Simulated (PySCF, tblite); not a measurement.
# CH₉BrGe₂Si: geometry, infrared bands and NMR shifts

What infrared bands and NMR shifts should CH₉BrGe₂Si (`[CH3][Ge@@H]([Br])[SiH2][GeH3]`) show?

Computed with tblite 0.8.0 and PySCF 2.14.0, with density-fitted response routines of our own, on a single molecule in the gas phase. Atoms count from 0, in the outputs and in this text.

## 1. The starting structure

14 atoms, charge 0, multiplicity 1; geometry from: force field or distance geometry start.

Bonds of the start (Å): C0–Ge1 1.92, Ge1–Br2 2.30, Ge1–Si3 2.30, Si3–Ge4 2.33, C0–H5 1.11, C0–H6 1.12, C0–H7 1.12, Ge1–H8 1.58, Si3–H9 1.45, Si3–H10 1.48, Ge4–H11 1.54, Ge4–H12 1.54, Ge4–H13 1.55.

## 2. Geometry optimisation with GFN2-xTB

What the job is given:

```
{"job": {"kind": "relax", "xc": "GFN2-xTB", "basis": "xTB"}, "charge": 0, "multiplicity": 1}
C     -2.209700     0.252100     0.364000
Ge    -0.969800    -0.794700    -0.665800
Br    -1.852300    -1.208400    -2.751200
Si     1.071900     0.228300    -0.964300
Ge     2.140700     0.376600     1.097500
H     -1.903100     0.394600     1.425200
H     -3.168900    -0.326000     0.421300
H     -2.452900     1.238000    -0.107300
H     -0.671000    -2.152400     0.075600
H      0.987700     1.524900    -1.604600
H      1.907100    -0.673600    -1.786400
H      1.555700     1.596000     1.827400
H      1.904800    -0.954500     1.833300
H      3.659200     0.498600     0.813100
```

Launch:

```sh
OMP_NUM_THREADS=1 python probes_run.py task.json out
```

The driver reads the jobs from task.json and runs them one after another.

**Question.** This job is followed by: GFN2-xTB harmonic vibrations, gas phase; GIAO PBE0/pcSseg-1 NMR shielding, non-relativistic, gas phase. What will the session give for the following? strongest single infrared mode (GFN2-xTB); zero-point energy (GFN2-xTB); 13C shifts against TMS (PBE0/pcSseg-1); 1H shifts against TMS (PBE0/pcSseg-1, means over atoms taken as alike); 73Ge shifts against GeMe4 (PBE0/pcSseg-1); 79Br shifts against HBr (PBE0/pcSseg-1); 29Si shifts against TMS (PBE0/pcSseg-1); surface potential, least and greatest.

As calculated:

| quantity | value |
| --- | --- |
| strongest single infrared mode (GFN2-xTB) | 614 cm⁻¹, 500 km/mol |
| zero-point energy (GFN2-xTB) | 51.4 kcal/mol |
| 13C shifts against TMS (PBE0/pcSseg-1) | 7.8 ppm |
| 1H shifts against TMS (PBE0/pcSseg-1, means over atoms taken as alike) | 6.00, 3.81, 3.80, 3.18, 0.91 ppm |
| 73Ge shifts against GeMe4 (PBE0/pcSseg-1) | -12, -378 ppm |
| 79Br shifts against HBr (PBE0/pcSseg-1) | -106 ppm |
| 29Si shifts against TMS (PBE0/pcSseg-1) | -103.2 ppm |
| surface potential, least and greatest | -0.71 V and 1.31 V |

What this shows: Relaxing lowered the energy by 0.436 eV in 58 steps; the close pair that moved most is Ge1–Si3, from 2.303 to 2.380 Å. No mode is imaginary among the 36: a minimum at this level. The strongest single mode, at 614 cm⁻¹, moves mainly H8. GFN2-xTB is a fitted tight-binding method: band positions and strengths are rough. Its intensities can rank the bands wrongly. At PBE0/pcSseg-1: Shielding is most anisotropic at Br2 (span 341 ppm, paramagnetic term -396 ppm). By nearest atom (PBE0/pcSseg-1), the HOMO sits on Br2 61 %; Si3 12 % and the LUMO on Ge1 26 %; Br2 19 %. Spin-orbit coupling is left out, which matters for shieldings and couplings at and beside the heavy atoms.

Wall time with 14 atoms in the input: PBE0/pcSseg-1 NMR shielding in PySCF, 94 s, on one thread of Arm Neoverse N1. Time covers all that its run computed. The hosts were shared, so times are rough.
